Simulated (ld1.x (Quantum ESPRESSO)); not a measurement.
**Pm: generating and testing a PAW potential**

Do these settings give a usable potential? It is generated, then checked for transferability, scattering, ghosts and hardness.

The numbers are computed with ld1.x (Quantum ESPRESSO) 7.5 (PBEsol, scalar-relativistic, spin-unpolarised reference atom).

### Step 1. Settings

The settings as typed:

| Quantity | Value |
| --- | --- |
| element | promethium (Pm, Z = 61) |
| type | PAW |
| frozen core | [Kr] 4d10 |
| valence charge | 15 |
| reference configuration | 4f4 5s2 5p6 5d1 6s2 6p0 |
| partial waves | 5s (bound): rcut 1.85, rcutus 2.15 bohr; 6s (bound): rcut 1.85, rcutus 2.15 bohr; 5p (bound): rcut 2.75, rcutus 3.05 bohr; 6p (bound, empty): rcut 2.75, rcutus 3.05 bohr; 5d (bound): rcut 3.75, rcutus 3.95 bohr; 5d channel at 3.2 Ry: rcut 3.75, rcutus 3.95 bohr; 4f (bound): rcut 1.15, rcutus 1.55 bohr; 4f channel at -0.25 Ry: rcut 1.15, rcutus 1.55 bohr |
| local potential | all-electron potential smoothed inside 1.85 bohr (lloc = -1) |
| core correction | Bessel-smoothed model core, default radius (core density twice the valence density) |
| augmentation charge | BESSEL, radius 1.00 bohr |

An earlier all-electron run gives the scale for the radii.

All-electron outer shells of the reference configuration (PBEsol, scalar-relativistic, ld1.x):

| shell | level (eV) | outermost node (bohr) | outermost maximum (bohr) |
| --- | --- | --- | --- |
| 4p | -243.26 | 0.31 | 0.58 |
| 4d | -129.20 | 0.29 | 0.60 |
| 5s | -45.24 | 0.70 | 1.27 |
| 5p | -25.35 | 0.75 | 1.44 |
| 4f | -7.52 | – | 0.62 |
| 6s | -3.96 | 1.70 | 3.54 |
| 5d | -2.86 | 0.85 | 2.04 |
| 6p | -1.32 | 2.03 | 4.72 |

### Step 2. Generating the potential

Contents of Pm.in:

```
 &input
   title='Pm', zed=61., rel=1, dft='PBESOL', iswitch=3,
   config='[Xe] 4f4 5d1 6s2 6p0',
   nld=4, rlderiv=4.30, eminld=-5.0, emaxld=5.0, deld=0.02
 /
 &inputp
   pseudotype=3, lpaw=.true., tm=.true., lloc=-1, rcloc=1.85,
   nlcc=.true., new_core_ps=.true.,
   which_augfun='BESSEL', rmatch_augfun=1.00,
   file_pseudopw='Pm.UPF', file_wfcaegen='ae.wfc', file_wfcncgen='nc.wfc', file_beta='beta', file_chi='chi', file_wfcusgen='us.wfc'
 /
8
5S  1  0   2.00   0.00  1.85  2.15  0.0
6S  2  0   2.00   0.00  1.85  2.15  0.0
5P  2  1   6.00   0.00  2.75  3.05  0.0
6P  3  1   0.00   0.00  2.75  3.05  0.0
5D  3  2   1.00   0.00  3.75  3.95  0.0
5D  3  2   0.00   3.20  3.75  3.95  0.0
4F  4  3   4.00   0.00  1.15  1.55  0.0
4F  4  3   0.00  -0.25  1.15  1.55  0.0
 &test
   configts(1)='4f4 5s2 5p6 5d1 6s2 6p0'
 /
```

On the command line:

```sh
$ ld1.x < Pm.in > Pm.out
```

The output, Pm.out (without the banner and most projector matrices):

```text
     Program LD1 v.7.5
     --------------------------- All-electron run ----------------------------

     Pm
     scalar relativistic calculation

     atomic number is 61.00
     dft =PBESOL   lsd =0 sic =0 latt =0  beta=0.20 tr2=1.0E-14
     Exchange-correlation= PBESOL
                           (   1   4  10   8   0   0   0)
     mesh =1259 r(mesh) = 100.89962 a.u. xmin = -7.00 dx = 0.01250
     1 Ry =  13.60569312 eV, c = 137.03599908

     n l     nl                  e(Ry)          e(Ha)          e(eV)
     1 0     1S 1( 2.00)     -3308.2434     -1654.1217    -45010.9443
     2 0     2S 1( 2.00)      -538.3126      -269.1563     -7324.1158
     2 1     2P 1( 6.00)      -480.8238      -240.4119     -6541.9405
     3 0     3S 1( 2.00)      -117.8146       -58.9073     -1602.9498
     3 1     3P 1( 6.00)       -99.7669       -49.8834     -1357.3974
     4 0     4S 1( 2.00)       -23.8134       -11.9067      -323.9975
     4 1     4P 1( 6.00)       -17.8791        -8.9395      -243.2575
     3 2     3D 1(10.00)       -75.0174       -37.5087     -1020.6636
     5 0     5S 1( 2.00)        -3.3248        -1.6624       -45.2355
     5 1     5P 1( 6.00)        -1.8632        -0.9316       -25.3503
     4 2     4D 1(10.00)        -9.4960        -4.7480      -129.2002
     4 3     4F 1( 4.00)        -0.5525        -0.2762        -7.5171
     5 2     5D 1( 1.00)        -0.2099        -0.1049        -2.8555
     6 0     6S 1( 2.00)        -0.2907        -0.1454        -3.9557
     6 1     6P 1( 0.00)        -0.0972        -0.0486        -1.3227

     final scf error:  8.4E-16 reached in  31 iterations

     Etot =  -20033.762463 Ry,  -10016.881231 Ha, -272573.224170 eV

     Ekin =   21368.085365 Ry,   10684.042682 Ha,  290727.612096 eV
     Encl =  -48695.043376 Ry,  -24347.521688 Ha, -662529.816789 eV
     Eh   =    7742.547606 Ry,    3871.273803 Ha,  105342.726718 eV
     Exc  =    -449.352057 Ry,    -224.676029 Ha,   -6113.746196 eV

     normalization and overlap integrals

     s(1S/1S) =  1.000000  <r> =   0.0232  <r2> =    0.0007  r(max) =   0.0148
     s(2S/2S) =  1.000000  <r> =   0.0990  <r2> =    0.0116  r(max) =   0.0843
     s(2P/2P) =  1.000000  <r> =   0.0871  <r2> =    0.0093  r(max) =   0.0673
     s(3S/3S) =  1.000000  <r> =   0.2607  <r2> =    0.0776  r(max) =   0.2379
     s(3P/3P) =  1.000000  <r> =   0.2589  <r2> =    0.0777  r(max) =   0.2350
     s(4S/4S) =  1.000000  <r> =   0.5921  <r2> =    0.3956  r(max) =   0.5497
     s(4P/4P) =  1.000000  <r> =   0.6265  <r2> =    0.4463  r(max) =   0.5779
     s(3D/3D) =  1.000000  <r> =   0.2363  <r2> =    0.0657  r(max) =   0.1924
     s(5S/5S) =  1.000000  <r> =   1.4162  <r2> =    2.2548  r(max) =   1.2701
     s(5P/5P) =  1.000000  <r> =   1.6502  <r2> =    3.0919  r(max) =   1.4393
     s(4D/4D) =  1.000000  <r> =   0.6850  <r2> =    0.5441  r(max) =   0.6000
     s(4F/4F) =  1.000000  <r> =   0.9597  <r2> =    1.2151  r(max) =   0.6229
     s(5D/5D) =  1.000000  <r> =   2.8675  <r2> =   10.0576  r(max) =   2.0424
     s(6S/6S) =  1.000000  <r> =   4.1355  <r2> =   19.3864  r(max) =   3.5400
     s(6P/6P) =  1.000000  <r> =   5.7006  <r2> =   37.4259  r(max) =   4.7191

     ------------------------ End of All-electron run ------------------------

     --------------------- Generating PAW atomic setup --------------------

      Generating local potential from pseudized AE potential:
      Matching radius rcloc =   1.8500

      Local pseudo, rcloc= 1.848 Estimated cut-off energy=     7.31 Ry

      Computing core charge for nlcc:

       r > 0.95 : true rho core
      Core charge pseudized with two Bessel functions
      Integrated core pseudo-charge :  24.18
      Wfc-us  5S rcutus= 2.147  Estimated cut-off energy=    11.82 Ry
      Wfc-us  6S rcutus= 2.147  Estimated cut-off energy=    23.40 Ry
      Wfc-us  5P rcutus= 3.047  Estimated cut-off energy=     9.47 Ry
      Wfc-us  6P rcutus= 3.047  Estimated cut-off energy=    17.75 Ry
      Wfc-us  5D rcutus= 3.912  Estimated cut-off energy=     7.64 Ry
      Wfc-us  5D rcutus= 3.912  Estimated cut-off energy=    11.90 Ry
      Wfc-us  4F rcutus= 1.551  Estimated cut-off energy=    66.25 Ry
      Wfc-us  4F rcutus= 1.551  Estimated cut-off energy=    70.58 Ry

     Required augmentation: BESSEL   radius:    1.000000
     Suggested rho cutoff for augmentation: 154.10 Ry

     Estimated PAW energy = -561.410246 Ryd

     The PAW screened D coefficients
     9.26937     3.70912     0.00000     0.00000     0.00000     0.00000
     0.00000     0.00000
     3.70912     1.45928     0.00000     0.00000     0.00000     0.00000
     0.00000     0.00000
     0.00000     0.00000    -0.35916     1.19465     0.00000     0.00000
     0.00000     0.00000
     0.00000     0.00000     1.19465     1.14423     0.00000     0.00000
     0.00000     0.00000
     0.00000     0.00000     0.00000     0.00000    -0.10763     0.06087
     0.00000     0.00000
     0.00000     0.00000     0.00000     0.00000     0.06087     0.46648
     0.00000     0.00000
     0.00000     0.00000     0.00000     0.00000     0.00000     0.00000
    -2.31958    -1.19793
     0.00000     0.00000     0.00000     0.00000     0.00000     0.00000
    -1.19793    -0.61562

     The PAW descreened D coefficients (US)
    -2.47809    -1.30864     0.00000     0.00000     0.00000     0.00000
     0.00000     0.00000
    -1.30864    -0.68737     0.00000     0.00000     0.00000     0.00000
     0.00000     0.00000
     0.00000     0.00000     8.53185    -3.23241     0.00000     0.00000
     0.00000     0.00000
     0.00000     0.00000    -3.23241    -4.91718     0.00000     0.00000
     0.00000     0.00000
     0.00000     0.00000     0.00000     0.00000     7.35467     4.34404
     0.00000     0.00000
     0.00000     0.00000     0.00000     0.00000     4.34404     1.24018
     0.00000     0.00000
     0.00000     0.00000     0.00000     0.00000     0.00000     0.00000
     8.89204     5.02135
     0.00000     0.00000     0.00000     0.00000     0.00000     0.00000
     5.02135     2.83804

     ------------------- End of pseudopotential generation -------------------

     [... the all-electron block is printed once more ...]


     Computing logarithmic derivative in   4.29691
     Computing logarithmic derivative in   4.29691
     Computing the partial wave expansion
     R is outside the sphere for l=    0 j= 0.00
     R is outside the sphere for l=    0 j= 0.00
     R is outside the sphere for l=    1 j= 0.00
     R is outside the sphere for l=    1 j= 0.00
     R is outside the sphere for l=    2 j= 0.00
     R is outside the sphere for l=    2 j= 0.00
     R is outside the sphere for l=    3 j= 0.00
     R is outside the sphere for l=    3 j= 0.00

     ---------------------- Testing the pseudopotential ----------------------

     Pm
     scalar relativistic calculation

     atomic number is 61.00   valence charge is 15.00
     dft = SLA  PW   PSX  PSC   lsd =0 sic =0 latt =0  beta=0.20 tr2=1.0E-14
     mesh =1259 r(mesh) = 100.89962 xmin = -7.00 dx = 0.01250

     n l     nl             e AE (Ry)        e PS (Ry)    De AE-PS (Ry)
     4 3     4F   1( 4.00)       -0.55250       -0.55218       -0.00032
     1 0     5S   1( 2.00)       -3.32475       -3.32471       -0.00004
     2 1     5P   1( 6.00)       -1.86321       -1.86308       -0.00013
     3 2     5D   1( 1.00)       -0.20988       -0.20986       -0.00002
     2 0     6S   1( 2.00)       -0.29074       -0.29075        0.00001
     3 1     6P   1( 0.00)       -0.09722       -0.09725        0.00004

     eps = 2.1E-15  iter = 20

     Etot =  -20033.762463 Ry,  -10016.881231 Ha, -272573.224170 eV
     Etotps =  -561.410243 Ry,    -280.705122 Ha,   -7638.375484 eV

     Ekin =     260.035011 Ry,     130.017506 Ha,    3537.956566 eV
     Encl =    -491.800212 Ry,    -245.900106 Ha,   -6691.282760 eV
     Ehrt =     119.708091 Ry,      59.854046 Ha,    1628.711551 eV
     Ecxc =    -449.353134 Ry,    -224.676567 Ha,   -6113.760841 eV
     (Ecc =     -78.324236 Ry,     -39.162118 Ha,   -1065.655517 eV)

     ---------------------- End of pseudopotential test ----------------------
```

It took 3.1 s on 1 thread of Intel Xeon Platinum 8488C, shared host. This counts the later configuration tests of the new file too.

All-electron and pseudo partial waves u(r) = r·R(r), from the program's wave files:

| r (bohr) | 6s AE | 6s PS | 4f AE | 4f PS |
| --- | --- | --- | --- | --- |
| 0.198 | -0.1116 | -0.1927 | 0.3028 | 0.0044 |
| 0.395 | 0.1358 | -0.3493 | 0.8351 | 0.0579 |
| 0.593 | 0.0928 | -0.4453 | 1.0230 | 0.2187 |
| 0.790 | -0.1126 | -0.4691 | 0.9757 | 0.4521 |
| 0.988 | -0.2425 | -0.4258 | 0.8482 | 0.6350 |
| 1.185 | -0.2563 | -0.3326 | 0.7114 | 0.6699 |
| 1.383 | -0.1872 | -0.2100 | 0.5867 | 0.5859 |
| 1.580 | -0.0757 | -0.0784 | 0.4807 | 0.4807 |
| 1.778 | 0.0495 | 0.0507 | 0.3923 | 0.3923 |
| 1.975 | 0.1690 | 0.1693 | 0.3204 | 0.3204 |
| 2.173 | 0.2747 | 0.2747 | 0.2617 | 0.2617 |
| 2.370 | 0.3619 | 0.3619 | 0.2146 | 0.2146 |
| 2.568 | 0.4311 | 0.4311 | 0.1763 | 0.1763 |
| 2.765 | 0.4829 | 0.4829 | 0.1456 | 0.1456 |
| 2.963 | 0.5199 | 0.5199 | 0.1206 | 0.1206 |
| 3.160 | 0.5438 | 0.5438 | 0.1004 | 0.1004 |
| 3.358 | 0.5567 | 0.5567 | 0.0838 | 0.0838 |
| 3.555 | 0.5604 | 0.5604 | 0.0702 | 0.0702 |
| 3.753 | 0.5564 | 0.5564 | 0.0589 | 0.0589 |
| 3.950 | 0.5463 | 0.5463 | 0.0496 | 0.0496 |
| 4.148 | 0.5311 | 0.5311 | 0.0419 | 0.0419 |
| 4.345 | 0.5123 | 0.5123 | 0.0354 | 0.0354 |
| 4.542 | 0.4906 | 0.4906 | 0.0300 | 0.0300 |
| 4.740 | 0.4667 | 0.4667 | 0.0254 | 0.0254 |
| 4.938 | 0.4416 | 0.4416 | 0.0215 | 0.0215 |
| 5.135 | 0.4158 | 0.4158 | 0.0183 | 0.0183 |

### Step 3. Configuration tests

Contents of Pm.test.in:

```
 &input
   title='Pm', zed=61., rel=1, dft='PBESOL', iswitch=2,
   config='[Xe] 4f4 5d1 6s2 6p0'
 /
 &test
   file_pseudo='Pm.UPF', nconf=8,
   configts(1)='4f4 5s2 5p6 5d1 6s2 6p0',
   configts(2)='4f5 5s2 5p6 5d0 6s2 6p0',
   configts(3)='4f5 5s2 5p6 5d0 6s1 6p0',
   configts(4)='4f5 5s2 5p6 5d0 6s0 6p0',
   configts(5)='4f5 5s2 5p5 5d0 6s2 6p0',
   configts(6)='4f5 5s1 5p6 5d0 6s2 6p0',
   configts(7)='4f5 5s2 5p6 5d0 6s1 6p1',
   configts(8)='4f4 5s2 5p6 5d1 6s1 6p0'
 /
```

On the command line:

```sh
$ ld1.x < Pm.test.in > Pm.test.out
```

Pm.test.out, the pseudopotential blocks, each with the warnings that came before it (excerpt; [...] marks lines left out):

```text
     ---------------------- Testing the pseudopotential ----------------------

     Pm
     scalar relativistic calculation

     atomic number is 61.00   valence charge is 15.00
     dft =SLA  PW   PSX  PSC   lsd =0 sic =0 latt =0  beta=0.20 tr2=1.0E-14
     mesh =1259 r(mesh) = 100.89962 xmin = -7.00 dx = 0.01250

     n l     nl             e AE (Ry)        e PS (Ry)    De AE-PS (Ry)
     4 3     4F   1( 4.00)       -0.55250       -0.55218       -0.00032
     1 0     5S   1( 2.00)       -3.32475       -3.32471       -0.00004
     2 1     5P   1( 6.00)       -1.86321       -1.86308       -0.00013
     3 2     5D   1( 1.00)       -0.20988       -0.20986       -0.00002
     2 0     6S   1( 2.00)       -0.29074       -0.29075        0.00001
     3 1     6P   1( 0.00)       -0.09722       -0.09725        0.00004

     eps = 3.6E-16  iter = 19

     Etot =  -20033.762463 Ry,  -10016.881231 Ha, -272573.224170 eV
     Etotps =  -561.410243 Ry,    -280.705122 Ha,   -7638.375482 eV

     Ekin =     260.035009 Ry,     130.017505 Ha,    3537.956540 eV
     Encl =    -491.800210 Ry,    -245.900105 Ha,   -6691.282733 eV
     Ehrt =     119.708091 Ry,      59.854045 Ha,    1628.711550 eV
     Ecxc =    -449.353134 Ry,    -224.676567 Ha,   -6113.760840 eV
     (Ecc =     -78.324236 Ry,     -39.162118 Ha,   -1065.655517 eV)

     ---------------------- End of pseudopotential test ----------------------

     BEWARE! Errors in PS-KS equations
     Warning: n=1, l=0 expected 0 nodes, found 1
     Warning: n=2, l=0 expected 1 nodes, found 0
     Warning: n=2, l=1 expected 0 nodes, found 1
     ---------------------- Testing the pseudopotential ----------------------

     Pm
     [...]
     n l     nl             e AE (Ry)        e PS (Ry)    De AE-PS (Ry)
     4 3     4F   1( 5.00)       -0.16088       -0.01448       -0.14640  !
     1 0     5S   1( 2.00)       -3.07958       -2.99547       -0.08411  !
     2 1     5P   1( 6.00)       -1.66715       -1.66715        0.00000
     3 2     5D   1( 0.00)       -0.13369       -0.13369        0.00000
     2 0     6S   1( 2.00)       -0.26167       -0.33328        0.07161  !
     3 1     6P   1( 0.00)       -0.08849       -0.08849        0.00000

     eps = 8.6E-15  iter = 16

     Etot =  -20033.942866 Ry,  -10016.971433 Ha, -272575.678672 eV
     Etotps =  -440.609911 Ry,    -220.304955 Ha,   -5994.803236 eV
     dEtot_ae =      -0.180403 Ry
     dEtot_ps =     120.800332 Ry,   Delta E=    -120.980735 Ry

     [...]
     ---------------------- End of pseudopotential test ----------------------
```

7 tests gave no usable energy difference (4f5 5s2 5p6 5d0 6s2 6p0; 4f5 5s2 5p6 5d0 6s1 6p0; 4f5 5s2 5p6 5d0 6s0 6p0; 4f5 5s2 5p5 5d0 6s2 6p0; others); the test run stopped with "negative rho".

### Step 4. Does it scatter like the atom?

Taken from the files of the generation run. The phase is arctan(r·u′/u) with u = r·R, unwrapped, with energies in Ry. A pole is an energy at which the radial function vanishes at the test radius. The pseudo phase is shifted by a multiple of π to meet the all-electron one at the reference energy. Levels narrower than the energy grid can be missing from the poles. Left out: s, p, where the overlap operator is not positive , so their phases aren't trusted. The last column is the largest difference on the grid between −1 and +1 Ry.

| channel | radius (bohr) | reference (Ry) | poles AE | poles PS | window around the reference with phases within 0.05 rad (Ry) | largest difference near zero (rad) |
| --- | --- | --- | --- | --- | --- | --- |
| d | 4.30 | -0.21 | -0.05, 2.17 | -0.05, 2.18 | below 0.8 | 0.056 |
| f | 4.30 | -0.55 | -0.55, 1.53, 4.12 | -0.55, 1.53, 4.13 | the whole range | 0.000 |

Phases (rad) along the scan:

| E (Ry) | d AE | d PS | f AE | f PS |
| --- | --- | --- | --- | --- |
| -5.00 | 1.466 | 1.466 | 1.469 | 1.470 |
| -4.48 | 1.460 | 1.460 | 1.464 | 1.464 |
| -3.96 | 1.452 | 1.452 | 1.458 | 1.458 |
| -3.44 | 1.443 | 1.444 | 1.450 | 1.450 |
| -2.92 | 1.432 | 1.432 | 1.441 | 1.441 |
| -2.40 | 1.417 | 1.417 | 1.429 | 1.429 |
| -1.88 | 1.396 | 1.396 | 1.413 | 1.413 |
| -1.36 | 1.361 | 1.361 | 1.390 | 1.390 |
| -0.84 | 1.286 | 1.287 | 1.352 | 1.352 |
| -0.32 | 0.502 | 0.505 | -1.846 | -1.846 |
| 0.20 | -1.781 | -1.777 | -2.038 | -2.038 |
| 0.72 | -2.405 | -2.369 | -3.591 | -3.592 |
| 1.24 | -4.356 | -4.343 | -4.596 | -4.596 |
| 1.76 | -4.630 | -4.628 | -4.782 | -4.782 |
| 2.28 | -4.729 | -4.728 | -5.016 | -5.016 |
| 2.80 | -4.810 | -4.810 | -7.163 | -7.159 |
| 3.32 | -4.957 | -4.957 | -7.716 | -7.715 |
| 3.84 | -6.172 | -6.195 | -7.820 | -7.819 |
| 4.36 | -7.611 | -7.621 | -7.881 | -7.880 |
| 4.88 | -7.758 | -7.768 | -7.946 | -7.943 |

### Step 5. Plane-wave convergence, by spherical Bessel functions

This step uses the generator's waves and projectors in a separate script. Basis: spherical Bessel functions vanishing at 20 bohr, q² up to the cutoff; potential fixed at the reference.

No cutoffs are read. The overlap operator is not positive in s, p (lowest eigenvalue -0.380), so the test is not defined there. The ghost test is not conclusive.

### Step 6. Outcome

| quantity | value |
| --- | --- |
| cutoffs | not determined |
| bound ghosts | not determined |
| configuration tests | no usable energy difference |
| largest phase difference near zero energy, channels read | 0.056 rad |
| lowest eigenvalue of the overlap (Bessel basis) | -0.380 (p) |

In words: The overlap operator is not positive definite in s, p, so a plane-wave run would break down once the basis is large enough. No cutoffs are read. Ghosts could not be judged. Of the channels read, d scatters worst near zero energy, by up to 0.06 rad. All of this concerns the isolated atom, not yet a solid.
